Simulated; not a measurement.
Write a Python script for the program through its Python package that makes vertical and adiabatic energies of changing the electron count of FGaHI, SMILES [F][GaH][I]. Use (for the species named): B3LYP, def2-SVP basis, multiplicity 1.

Contents of `fgahi.xyz`:
```text
4

F    -1.82710   -0.11470   -0.02970
Ga    0.00470    0.18420   -0.27270
I     1.21240   -1.54310    0.82560
H     0.66550    1.41330   -0.54360
```

`adiabatic_fgahi.py`:
```python
import itertools

import dft as az
from ase.data import atomic_numbers, covalent_radii
import numpy as np

molecule = az.Crystal.molecule_from_extxyz("fgahi.xyz")

calculation = (
    molecule.calculation()
    .basis(gaussian="def2-SVP")
    .functional("b3lyp")
    .scf(lower_state_search="light")
)
symbols = [site.symbol for site in molecule.cartesian_sites]
start = np.array([site.position_ang for site in molecule.cartesian_sites], dtype=float)
report = calculation.relax(force_tolerance=0.01, max_steps=100).run(threads=1, pin="off").report
end = np.array(report["positions_ang"])

minimum = az.Crystal.molecule()
for symbol, place in zip(symbols, end):
    minimum = minimum.atom(symbol, place.tolist())
ion = (
    minimum.calculation()
    .basis(gaussian="def2-SVP")
    .functional("b3lyp")
    .scf(lower_state_search="light")
    .charge(1)
    .spin("collinear", total=1)
)
vertical = ion.run(threads=1, pin="off").report
settled = ion.relax(force_tolerance=0.01, max_steps=80).run(threads=1, pin="off").report
print(f"vertical ionisation energy   {vertical['free_energy_ev'] - report['free_energy_ev']:.3f} eV")
print(f"adiabatic, no zero point     {settled['free_energy_ev'] - report['free_energy_ev']:.3f} eV")
print(f"relaxation energy of the ion {vertical['free_energy_ev'] - settled['free_energy_ev']:.3f} eV")
ionised = np.array(settled["positions_ang"])
radius = [covalent_radii[atomic_numbers[s]] for s in symbols]
span = lambda where, i, j: np.linalg.norm(where[i] - where[j])
bonded = [(i, j) for i, j in itertools.combinations(range(len(symbols)), 2) if min(span(end, i, j), span(ionised, i, j)) < 1.2 * (radius[i] + radius[j])]
print("pair        before    after (A)")
for i, j in bonded:
    print(f"{symbols[i]}{i}-{symbols[j]}{j}".ljust(10), f"{span(end, i, j):8.4f} {span(ionised, i, j):8.4f}")
```

Running `python adiabatic_fgahi.py` prints:
```text
vertical ionisation energy   10.301 eV
adiabatic, no zero point     9.980 eV
relaxation energy of the ion 0.321 eV
pair        before    after (A)
F0-Ga1       1.7557   1.7224
Ga1-I2       2.4905   2.7221
Ga1-H3       1.5545   1.5322
```

The settings weren't tested for convergence. The energies are electronic: no zero-point or thermal terms, and the basis set is short of its limit. The product may relax into another structure. Each relaxation finds its nearest minimum, which needn't be the lowest. def2 sets replace the cores of elements past krypton by effective core potentials. b3lyp holds the VWN-RPA fit, as in Gaussian; the form of ORCA and Turbomole is b3lyp5. Run time: 91 s on 1 thread of Arm Neoverse V2 (shared host), peak memory 0.35 GiB.
